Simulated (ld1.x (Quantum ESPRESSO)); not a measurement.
# Potentials for Bk that differ in a few settings

One potential is built and tested. Then a few of its settings are changed, to learn what that costs or gains.

The numbers are computed with ld1.x (Quantum ESPRESSO) 7.5 (PBE, scalar-relativistic, spin-unpolarised reference atom).

2 further runs of the same task are left out: 2 that didn't finish.

### 1 Starting point

The settings as typed:

* element: berkelium (Bk, Z = 97)
* type: norm-conserving Troullier–Martins (Kleinman–Bylander form)
* frozen core: [Xe] 4f14 5d10 6s2
* valence charge: 17
* reference configuration: 5f9 6p6 6d0 7s1 7p0 (charge +1)
* partial waves: 7s (bound): rc 3.25 bohr; 6d (bound, empty): rc 2.34 bohr; 5f (bound): rc 1.55 bohr; 6p (bound): rc 1.75 bohr
* local potential: the p channel
* core correction: a·sin(br)/r model core inside 0.90 bohr

The outer shells as boxes (Hund's rule for the drawing; the calculation is spin-unpolarised):

```
[Xe] core
4f [↑↓][↑↓][↑↓][↑↓][↑↓][↑↓][↑↓]
5d [↑↓][↑↓][↑↓][↑↓][↑↓]
6s [↑↓]
5f [↑↓][↑↓][↑ ][↑ ][↑ ][↑ ][↑ ]
6p [↑↓][↑↓][↑↓]
6d [  ][  ][  ][  ][  ]
7s [↑ ]
7p [  ][  ][  ]
```

An earlier all-electron run gives the scale for the radii.

All-electron outer shells of the reference configuration (PBE, scalar-relativistic, ld1.x):

| shell | level (eV) | outermost node (bohr) | outermost maximum (bohr) |
| --- | --- | --- | --- |
| 5d | -127.88 | 0.39 | 0.71 |
| 6s | -61.02 | 0.70 | 1.21 |
| 6p | -30.29 | 0.80 | 1.47 |
| 5f | -10.09 | 0.39 | 0.89 |
| 7s | -9.25 | 1.59 | 3.16 |
| 6d | -6.54 | 0.96 | 2.28 |
| 7p | -5.11 | 2.05 | 4.43 |

### 2 The first potential

Bk.in

```
 &input
   title='Bk', zed=97., rel=1, dft='PBE', iswitch=3,
   config='[Rn] 5f9 6d0 7s1 7p0',
   nld=4, rlderiv=3.55, eminld=-4.0, emaxld=5.0, deld=0.02
 /
 &inputp
   pseudotype=2, tm=.true., lloc=1,
   nlcc=.true., rcore=0.90,
   file_pseudopw='Bk.UPF', file_wfcaegen='ae.wfc', file_wfcncgen='nc.wfc', file_beta='beta', file_chi='chi'
 /
4
7S  1  0   1.00   0.00  3.25  3.25  0.0
6D  3  2   0.00   0.00  2.34  2.34  0.0
5F  4  3   9.00   0.00  1.55  1.55  0.0
6P  2  1   6.00   0.00  1.75  1.75  0.0
 &test
   configts(1)='5f9 6p6 6d0 7s1 7p0'
 /
```

Started as:

```bash
$ ld1.x < Bk.in > Bk.out
```

The output, Bk.out (without the banner and most projector matrices):

```text
     Program LD1 v.7.5
     --------------------------- All-electron run ----------------------------

     Bk
     scalar relativistic calculation

     atomic number is 97.00
     dft =PBE   lsd =0 sic =0 latt =0  beta=0.20 tr2=1.0E-14
     Exchange-correlation= PBE
                           (   1   4   3   4   0   0   0)
     mesh =1295 r(mesh) =  99.51307 a.u. xmin = -7.00 dx = 0.01250
     1 Ry =  13.60569312 eV, c = 137.03599908

     n l     nl                  e(Ry)          e(Ha)          e(eV)
     1 0     1S 1( 2.00)     -9729.6466     -4864.8233   -132378.5853
     2 0     2S 1( 2.00)     -1857.2961      -928.6481    -25269.8011
     2 1     2P 1( 6.00)     -1510.0599      -755.0299    -20545.4111
     3 0     3S 1( 2.00)      -477.1057      -238.5529     -6491.3543
     3 1     3P 1( 6.00)      -382.0187      -191.0093     -5197.6287
     4 0     4S 1( 2.00)      -125.5785       -62.7893     -1708.5826
     4 1     4P 1( 6.00)       -94.6231       -47.3115     -1287.4125
     3 2     3D 1(10.00)      -306.7852      -153.3926     -4174.0251
     5 0     5S 1( 2.00)       -28.8246       -14.4123      -392.1786
     5 1     5P 1( 6.00)       -19.0235        -9.5118      -258.8280
     4 2     4D 1(10.00)       -65.9919       -32.9959      -897.8649
     6 0     6S 1( 2.00)        -4.4850        -2.2425       -61.0222
     5 2     5D 1(10.00)        -9.3988        -4.6994      -127.8771
     4 3     4F 1(14.00)       -36.4894       -18.2447      -496.4629
     6 1     6P 1( 6.00)        -2.2264        -1.1132       -30.2923
     5 3     5F 1( 9.00)        -0.7417        -0.3708       -10.0907
     6 2     6D 1( 0.00)        -0.4810        -0.2405        -6.5442
     7 0     7S 1( 1.00)        -0.6795        -0.3398        -9.2455
     7 1     7P 1( 0.00)        -0.3755        -0.1877        -5.1085

     final scf error:  7.5E-15 reached in  37 iterations

     Etot =  -64154.417827 Ry,  -32077.208914 Ha, -872865.321441 eV

     Ekin =   77494.711496 Ry,   38747.355748 Ha, 1054369.263272 eV
     Encl = -164251.569947 Ry,  -82125.784974 Ha,-2234756.455670 eV
     Eh   =   23642.567320 Ry,   11821.283660 Ha,  321673.515594 eV
     Exc  =   -1040.126696 Ry,    -520.063348 Ha,  -14151.644638 eV

     normalization and overlap integrals

     s(1S/1S) =  1.000000  <r> =   0.0126  <r2> =    0.0002  r(max) =   0.0074
     s(2S/2S) =  1.000000  <r> =   0.0528  <r2> =    0.0033  r(max) =   0.0445
     s(2P/2P) =  1.000000  <r> =   0.0500  <r2> =    0.0031  r(max) =   0.0388
     s(3S/3S) =  1.000000  <r> =   0.1363  <r2> =    0.0213  r(max) =   0.1256
     s(3P/3P) =  1.000000  <r> =   0.1419  <r2> =    0.0234  r(max) =   0.1304
     s(4S/4S) =  1.000000  <r> =   0.2935  <r2> =    0.0972  r(max) =   0.2795
     s(4P/4P) =  1.000000  <r> =   0.3188  <r2> =    0.1153  r(max) =   0.3013
     s(3D/3D) =  1.000000  <r> =   0.1295  <r2> =    0.0196  r(max) =   0.1068
     s(5S/5S) =  1.000000  <r> =   0.6007  <r2> =    0.4032  r(max) =   0.5771
     s(5P/5P) =  1.000000  <r> =   0.6797  <r2> =    0.5184  r(max) =   0.6378
     s(4D/4D) =  1.000000  <r> =   0.3298  <r2> =    0.1250  r(max) =   0.3051
     s(6S/6S) =  1.000000  <r> =   1.3280  <r2> =    1.9723  r(max) =   1.2066
     s(5D/5D) =  1.000000  <r> =   0.7894  <r2> =    0.7076  r(max) =   0.7138
     s(4F/4F) =  1.000000  <r> =   0.3214  <r2> =    0.1203  r(max) =   0.2626
     s(6P/6P) =  1.000000  <r> =   1.6814  <r2> =    3.1916  r(max) =   1.4737
     s(5F/5F) =  1.000000  <r> =   1.2371  <r2> =    1.9244  r(max) =   0.8939
     s(6D/6D) =  1.000000  <r> =   3.0459  <r2> =   11.0261  r(max) =   2.2825
     s(7S/7S) =  1.000000  <r> =   3.6249  <r2> =   14.7637  r(max) =   3.1591
     s(7P/7P) =  1.000000  <r> =   5.0456  <r2> =   28.5752  r(max) =   4.4273

     ------------------------ End of All-electron run ------------------------

     --------------------- Generating NC pseudopotential ---------------------

      Generating local pot.: lloc=1, matching radius rcloc =   1.7500

      Computing core charge for nlcc:

       r > 0.91 : true rho core
       r < 0.91 : rho core = a sin(br)/r    a=  41.68  b=   2.84

      Integrated core pseudo-charge :  19.80

      Wfc   7S  rcut= 3.239  Using Troullier-Martins method

      Wfc   6D  rcut= 2.340  Using Troullier-Martins method

      Wfc   5F  rcut= 1.569  Using Troullier-Martins method

     ------------------- End of pseudopotential generation -------------------

     [... the all-electron block is printed once more ...]


     Computing logarithmic derivative in   3.55750

       Warning: n=3, l=1 expected 1 nodes, found 0
       Setting wfc to zero for this iteration
       (This warning will only be printed once per wavefunction)

     Computing logarithmic derivative in   3.55750
     Computing the partial wave expansion
     R is outside the sphere for l=    0 j= 0.00
       no projector for channel:   1
     R is outside the sphere for l=    2 j= 0.00
     R is outside the sphere for l=    3 j= 0.00

     ---------------------- Testing the pseudopotential ----------------------

     Bk
     scalar relativistic calculation

     atomic number is 97.00   valence charge is 17.00
     dft =PBE   lsd =0 sic =0 latt =0  beta=0.20 tr2=1.0E-14
     mesh =1295 r(mesh) =  99.51307 xmin = -7.00 dx = 0.01250

     n l     nl             e AE (Ry)        e PS (Ry)    De AE-PS (Ry)
     4 3     5F   1( 9.00)       -0.74165       -0.74165       -0.00000
     2 1     6P   1( 6.00)       -2.22645       -2.22646        0.00002
     3 2     6D   1( 0.00)       -0.48099       -0.48099       -0.00000
     1 0     7S   1( 1.00)       -0.67954       -0.67954        0.00000
     3 1     7P   1( 0.00)       -0.37547       -0.37547        0.00000

     eps = 7.9E-15  iter = 10

     Etot =  -64154.417827 Ry,  -32077.208914 Ha, -872865.321441 eV
     Etotps =  -215.866243 Ry,    -107.933122 Ha,   -2937.009864 eV

     Ekin =     145.930258 Ry,      72.965129 Ha,    1985.482305 eV
     Encl =    -335.263168 Ry,    -167.631584 Ha,   -4561.487784 eV
     Ehrt =     151.927176 Ry,      75.963588 Ha,    2067.074529 eV
     Ecxc =     -74.064790 Ry,     -37.032395 Ha,   -1007.702808 eV
     (Ecc =     -46.435518 Ry,     -23.217759 Ha,    -631.787410 eV)
     Epseu=    -104.395718 Ry,     -52.197859 Ha,   -1420.376106 eV

     ---------------------- End of pseudopotential test ----------------------
```

Run time: 4.3 s. Hardware: 1 thread, shared host. (Generation and the later configuration tests together.)

Partial waves on a coarse radial grid (AE all-electron, PS pseudo):

```
r (bohr)    7s AE   7s PS
   0.163  -0.0383  0.0097
   0.325  -0.0002  0.0200
   0.488   0.1864  0.0317
   0.650   0.0456  0.0457
   0.813  -0.1630  0.0630
   0.975  -0.2777  0.0843
   1.138  -0.2827  0.1112
   1.300  -0.2104  0.1443
   1.463  -0.0962  0.1847
   1.625   0.0317  0.2322
   1.788   0.1575  0.2863
   1.950   0.2704  0.3446
   2.113   0.3674  0.4045
   2.275   0.4457  0.4614
   2.438   0.5070  0.5122
   2.600   0.5518  0.5530
   2.763   0.5826  0.5827
   2.925   0.6009  0.6009
   3.088   0.6088  0.6088
   3.250   0.6080  0.6080
   3.413   0.6000  0.6000
   3.575   0.5864  0.5864
   3.738   0.5682  0.5682
   3.900   0.5466  0.5466
   4.063   0.5224  0.5224
   4.225   0.4967  0.4967
```

### 3 Transferability test

Bk.test.in

```
 &input
   title='Bk', zed=97., rel=1, dft='PBE', iswitch=2,
   config='[Rn] 5f9 6d0 7s1 7p0'
 /
 &test
   file_pseudo='Bk.UPF', nconf=8,
   configts(1)='5f9 6p6 6d0 7s1 7p0',
   configts(2)='5f9 6p6 6d0 7s2 7p0',
   configts(3)='5f9 6p6 6d0 7s0 7p0',
   configts(4)='5f8 6p6 6d0 7s0 7p0',
   configts(5)='5f10 6p6 6d0 7s0 7p0',
   configts(6)='5f8 6p6 6d1 7s2 7p0',
   configts(7)='5f7 6p6 6d0 7s0 7p0',
   configts(8)='5f9 6p6 6d0 7s0 7p1'
 /
```

Started as:

```bash
$ ld1.x < Bk.test.in > Bk.test.out
```

Bk.test.out, the pseudopotential blocks, each with the warnings that came before it:

```text
     Warning: n=3, l=1 expected 1 nodes, found 0
     ---------------------- Testing the pseudopotential ----------------------

     Bk
     scalar relativistic calculation

     atomic number is 97.00   valence charge is 17.00
     dft =PBE   lsd =0 sic =0 latt =0  beta=0.20 tr2=1.0E-14
     mesh =1295 r(mesh) =  99.51307 xmin = -7.00 dx = 0.01250

     n l     nl             e AE (Ry)        e PS (Ry)    De AE-PS (Ry)
     4 3     5F   1( 9.00)       -0.74165       -0.74165       -0.00000
     2 1     6P   1( 6.00)       -2.22645       -2.22646        0.00002
     3 2     6D   1( 0.00)       -0.48099       -0.48099       -0.00000
     1 0     7S   1( 1.00)       -0.67954       -0.67954        0.00000
     3 1     7P   1( 0.00)       -0.37547       -0.37547        0.00000

     eps = 7.9E-15  iter = 10

     Etot =  -64154.417827 Ry,  -32077.208914 Ha, -872865.321440 eV
     Etotps =  -215.866243 Ry,    -107.933122 Ha,   -2937.009864 eV

     Ekin =     145.930258 Ry,      72.965129 Ha,    1985.482305 eV
     Encl =    -335.263168 Ry,    -167.631584 Ha,   -4561.487784 eV
     Ehrt =     151.927176 Ry,      75.963588 Ha,    2067.074529 eV
     Ecxc =     -74.064790 Ry,     -37.032395 Ha,   -1007.702808 eV
     (Ecc =     -46.435518 Ry,     -23.217759 Ha,    -631.787410 eV)
     Epseu=    -104.395718 Ry,     -52.197859 Ha,   -1420.376106 eV

     ---------------------- End of pseudopotential test ----------------------

     ---------------------- Testing the pseudopotential ----------------------

     Bk
     [...]
     n l     nl             e AE (Ry)        e PS (Ry)    De AE-PS (Ry)
     4 3     5F   1( 9.00)       -0.26286       -0.27011        0.00725  !
     2 1     6P   1( 6.00)       -1.74446       -1.74861        0.00415
     3 2     6D   1( 0.00)       -0.06589       -0.06686        0.00097
     1 0     7S   1( 2.00)       -0.28940       -0.28997        0.00056
     3 1     7P   1( 0.00)       -0.06556       -0.06556        0.00000

     eps = 5.3E-15  iter = 13

     Etot =  -64154.897340 Ry,  -32077.448670 Ha, -872871.845541 eV
     Etotps =  -216.346440 Ry,    -108.173220 Ha,   -2943.543265 eV
     dEtot_ae =      -0.479513 Ry
     dEtot_ps =      -0.480196 Ry,   Delta E=       0.000684 Ry

     [...]
     ---------------------- End of pseudopotential test ----------------------

     ---------------------- Testing the pseudopotential ----------------------

     Bk
     [...]
     n l     nl             e AE (Ry)        e PS (Ry)    De AE-PS (Ry)
     4 3     5F   1( 9.00)       -1.29426       -1.28724       -0.00703  !
     2 1     6P   1( 6.00)       -2.77996       -2.77776       -0.00220
     3 2     6D   1( 0.00)       -0.96609       -0.96663        0.00054
     1 0     7S   1( 0.00)       -1.11628       -1.11870        0.00243
     3 1     7P   1( 0.00)       -0.72619       -0.72619        0.00000

     eps = 7.3E-15  iter = 12

     Etot =  -64153.522672 Ry,  -32076.761336 Ha, -872853.142238 eV
     Etotps =  -214.969841 Ry,    -107.484921 Ha,   -2924.813692 eV
     dEtot_ae =       0.895155 Ry
     dEtot_ps =       0.896402 Ry,   Delta E=      -0.001247 Ry

     [...]
     ---------------------- End of pseudopotential test ----------------------

     ---------------------- Testing the pseudopotential ----------------------

     Bk
     [...]
     n l     nl             e AE (Ry)        e PS (Ry)    De AE-PS (Ry)
     4 3     5F   1( 8.00)       -2.33735       -2.34480        0.00745  !
     2 1     6P   1( 6.00)       -3.71564       -3.71539       -0.00025
     3 2     6D   1( 0.00)       -1.70854       -1.70718       -0.00135
     1 0     7S   1( 0.00)       -1.73508       -1.78444        0.04936  !
     3 1     7P   1( 0.00)       -1.23174       -1.23174        0.00000

     eps = 6.6E-15  iter = 10

     Etot =  -64151.714468 Ry,  -32075.857234 Ha, -872828.540367 eV
     Etotps =  -213.165697 Ry,    -106.582848 Ha,   -2900.267054 eV
     dEtot_ae =       2.703359 Ry
     dEtot_ps =       2.700547 Ry,   Delta E=       0.002812 Ry

     [...]
     ---------------------- End of pseudopotential test ----------------------

     ---------------------- Testing the pseudopotential ----------------------

     Bk
     [...]
     n l     nl             e AE (Ry)        e PS (Ry)    De AE-PS (Ry)
     4 3     5F   1(10.00)       -0.41585       -0.40800       -0.00785  !
     2 1     6P   1( 6.00)       -1.96474       -1.96726        0.00252
     3 2     6D   1( 0.00)       -0.35213       -0.35599        0.00387
     1 0     7S   1( 0.00)       -0.58284       -0.59160        0.00876  !
     3 1     7P   1( 0.00)       -0.31566       -0.31566        0.00000

     eps = 6.6E-16  iter = 10

     Etot =  -64154.362418 Ry,  -32077.181209 Ha, -872864.567560 eV
     Etotps =  -215.798314 Ry,    -107.899157 Ha,   -2936.085634 eV
     dEtot_ae =       0.055409 Ry
     dEtot_ps =       0.067930 Ry,   Delta E=      -0.012520 Ry

     [...]
     ---------------------- End of pseudopotential test ----------------------

     ---------------------- Testing the pseudopotential ----------------------

     Bk
     [...]
     n l     nl             e AE (Ry)        e PS (Ry)    De AE-PS (Ry)
     4 3     5F   1( 8.00)       -0.55669       -0.57582        0.01913  !
     2 1     6P   1( 6.00)       -1.95055       -1.95280        0.00225
     3 2     6D   1( 1.00)       -0.14029       -0.13918       -0.00111
     1 0     7S   1( 2.00)       -0.33862       -0.33359       -0.00503  !
     3 1     7P   1( 0.00)       -0.08141       -0.08141        0.00000

     eps = 1.3E-15  iter = 24

     Etot =  -64154.587481 Ry,  -32077.293740 Ha, -872867.629697 eV
     Etotps =  -216.026810 Ry,    -108.013405 Ha,   -2939.194482 eV
     dEtot_ae =      -0.169654 Ry
     dEtot_ps =      -0.160566 Ry,   Delta E=      -0.009087 Ry

     [...]
     ---------------------- End of pseudopotential test ----------------------

     Warning: n=1, l=0 expected 0 nodes, found 1
     ---------------------- Testing the pseudopotential ----------------------

     Bk
     [...]
     n l     nl             e AE (Ry)        e PS (Ry)    De AE-PS (Ry)
     4 3     5F   1( 7.00)       -3.49544       -3.52783        0.03239  !
     2 1     6P   1( 6.00)       -4.73163       -4.73844        0.00682  !
     3 2     6D   1( 0.00)       -2.53962       -2.53853       -0.00110
     1 0     7S   1( 0.00)       -2.41859       -2.83850        0.41991  !
     3 1     7P   1( 0.00)       -1.80884       -0.54265       -1.26619  !

     eps = 2.0E-15  iter =  9

     Etot =  -64148.803012 Ry,  -32074.401506 Ha, -872788.927993 eV
     Etotps =  -210.238631 Ry,    -105.119315 Ha,   -2860.442291 eV
     dEtot_ae =       5.614815 Ry
     dEtot_ps =       5.627613 Ry,   Delta E=      -0.012798 Ry

     [...]
     ---------------------- End of pseudopotential test ----------------------

     BEWARE! Errors in PS-KS equations
     ---------------------- Testing the pseudopotential ----------------------

     Bk
     [...]
     n l     nl             e AE (Ry)        e PS (Ry)    De AE-PS (Ry)
     4 3     5F   1( 9.00)       -0.86054       -1.28724        0.42670  !
     2 1     6P   1( 6.00)       -2.34627       -2.77776        0.43149  !
     3 2     6D   1( 0.00)       -0.56987       -0.74082        0.17096  !
     1 0     7S   1( 0.00)       -0.75222       -0.97789        0.22567  !
     3 1     7P   1( 1.00)       -0.43897       -0.43897        0.00000

     eps = 7.5E-15  iter = 26

     Etot =  -64154.109074 Ry,  -32077.054537 Ha, -872861.120636 eV
     Etotps =  -215.408810 Ry,    -107.704405 Ha,   -2930.786165 eV
     dEtot_ae =       0.308753 Ry
     dEtot_ps =       0.457433 Ry,   Delta E=      -0.148680 Ry

     [...]
     ---------------------- End of pseudopotential test ----------------------
```

1 test gave no usable energy difference (5f9 6p6 6d0 7s0 7p1).

Energies count from the reference configuration 5f9 6p6 6d0 7s1 7p0; the error is all-electron less pseudo. A star marks tests that logged a warning.

```tsv
valence configuration	charge	ΔE all-electron (eV)	error AE − PS (meV)
5f9 6p6 6d0 7s2 7p0	0	-6.524	+9.3
5f9 6p6 6d0 7s0 7p0	+2	12.179	-17
5f8 6p6 6d0 7s0 7p0	+3	36.781	+38
5f10 6p6 6d0 7s0 7p0	+1	0.754	-170
5f8 6p6 6d1 7s2 7p0	0	-2.308	-124
5f7 6p6 6d0 7s0 7p0 *	+4	76.393	-174
```

### 4 Scattering by logarithmic derivatives

Taken from the files of the generation run. The phase is arctan(r·u′/u) with u = r·R, unwrapped, with energies in Ry. A pole is an energy at which the radial function vanishes at the test radius. The pseudo phase is shifted by a multiple of π to meet the all-electron one at the reference energy. Levels narrower than the energy grid can be missing from the poles. The last column is the largest difference on the grid between −1 and +1 Ry.

| channel | radius (bohr) | reference (Ry) | poles AE | poles PS | window around the reference with phases within 0.05 rad (Ry) | largest difference near zero (rad) |
| --- | --- | --- | --- | --- | --- | --- |
| s | 3.56 | -0.68 | 0.45 | -0.07, 0.76 | below -0.2 | 3.089 |
| p | 3.56 | -2.23 | -2.18, 1.75 | -2.18, 1.70 | below 3.4 | 0.036 |
| d | 3.56 | -0.48 | -0.02, 3.77 | -0.02, 3.63 | below 1.3 | 0.005 |
| f | 3.56 | -0.74 | -0.72, 2.23 | -0.72, 2.29 | below 3.5 | 0.046 |

Phases (rad) along the scan:

```csv
E (Ry),s AE,s PS,f AE,f PS
-4.00,1.410,1.406,1.431,1.431
-3.52,1.393,1.391,1.422,1.422
-3.04,1.372,1.369,1.411,1.411
-2.56,1.342,1.339,1.397,1.397
-2.08,1.292,1.288,1.379,1.379
-1.60,1.195,1.188,1.352,1.352
-1.12,0.893,0.882,1.303,1.303
-0.64,-0.656,-0.657,-1.765,-1.764
-0.16,-1.378,-1.446,-1.938,-1.937
0.32,-1.544,-4.601,-2.213,-2.207
0.80,-1.629,-4.718,-3.446,-3.400
1.28,-1.703,-4.786,-4.396,-4.378
1.76,-1.801,-4.853,-4.614,-4.604
2.24,-2.017,-4.950,-4.715,-4.704
2.72,-3.011,-5.191,-4.791,-4.776
3.20,-4.247,-6.444,-4.880,-4.851
3.68,-4.500,-7.480,-5.063,-4.978
4.16,-4.595,-7.682,-6.048,-5.397
4.64,-4.647,-7.765,-7.451,-7.115
```

(Continued in part 2 of 2.)
